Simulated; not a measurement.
# C6H6N: the cost of one run

Method: the levels named in each step.

## 1. Starting point

Bond lengths: C1–C2 1.379 Å, C2–C3 1.427 Å, C3–C4 1.373 Å, C4–C5 1.393 Å, C5–C6 1.397 Å, C2–N7 1.362 Å, C6–N7 1.305 Å, C1–H8 1.074 Å, C1–H9 1.073 Å, C3–H10 1.079 Å, C4–H11 1.081 Å, C5–H12 1.078 Å, C6–H13 1.084 Å. Angles (14 of 19 angles, heavy atoms first): C1–C2–C3 121.9°, C1–C2–N7 117.7°, C3–C2–N7 120.3°, C2–C3–C4 119.5°, C3–C4–C5 119.0°, C4–C5–C6 118.0°, C5–C6–N7 124.3°, C2–N7–C6 118.9°, C2–C1–H8 121.3°, C2–C1–H9 120.0°, C2–C3–H10 119.1°, C4–C3–H10 121.5°, C3–C4–H11 120.7°, C5–C4–H11 120.3°.

Structure file:

```xyz
13

C     2.3291   -0.1875    0.1412
C     0.9586   -0.0611    0.0522
C     0.3429    1.0736   -0.5557
C    -1.0264    1.1440   -0.6233
C    -1.7837    0.1026   -0.0905
C    -1.1048   -0.9713    0.4906
N     0.1949   -1.0646    0.5659
H     2.9859    0.5698   -0.2452
H     2.7588   -1.0566    0.6020
H     0.9677    1.8582   -0.9545
H    -1.5139    1.9930   -1.0822
H    -2.8613    0.1196   -0.1235
H    -1.6578   -1.8005    0.9164
```

## 2. A rough first relaxation, PBE-D4/def2-SVP

The input, input.yaml:

```yaml
crystal:
  periodic: [false, false, false]
  atoms:
    - { symbol: C, position_ang: [2.32914, -0.18754, 0.14124] }
    - { symbol: C, position_ang: [0.95857, -0.06114, 0.05223] }
    - { symbol: C, position_ang: [0.34287, 1.07364, -0.55573] }
    - { symbol: C, position_ang: [-1.02635, 1.14397, -0.62326] }
    - { symbol: C, position_ang: [-1.78368, 0.10261, -0.09054] }
    - { symbol: C, position_ang: [-1.10483, -0.97127, 0.49058] }
    - { symbol: "N", position_ang: [0.19489, -1.06464, 0.56588] }
    - { symbol: H, position_ang: [2.98591, 0.56977, -0.24518] }
    - { symbol: H, position_ang: [2.7588, -1.05655, 0.60198] }
    - { symbol: H, position_ang: [0.96766, 1.85818, -0.95451] }
    - { symbol: H, position_ang: [-1.51389, 1.99304, -1.08222] }
    - { symbol: H, position_ang: [-2.86134, 0.11961, -0.12345] }
    - { symbol: H, position_ang: [-1.65784, -1.80046, 0.91639] }
total_charge: 1
basis:
  gaussian: { orbitals: def2-SVP }
hamiltonian:
  xc: pbe
  dispersion: d4
relax:
  f_tol: 0.03
  max_steps: 200
```

On the command line:

```console
$ dft run input.yaml --threads 4 --pin off --max-ram 10240MiB --backend cpu --events-out ev --progress --plain --runs-dir out
```

**Question.** How long does this run take on 4 threads of Arm Neoverse N1, shared host, and how much memory does it need?

About 13 s, with a peak of 0.17 GiB.
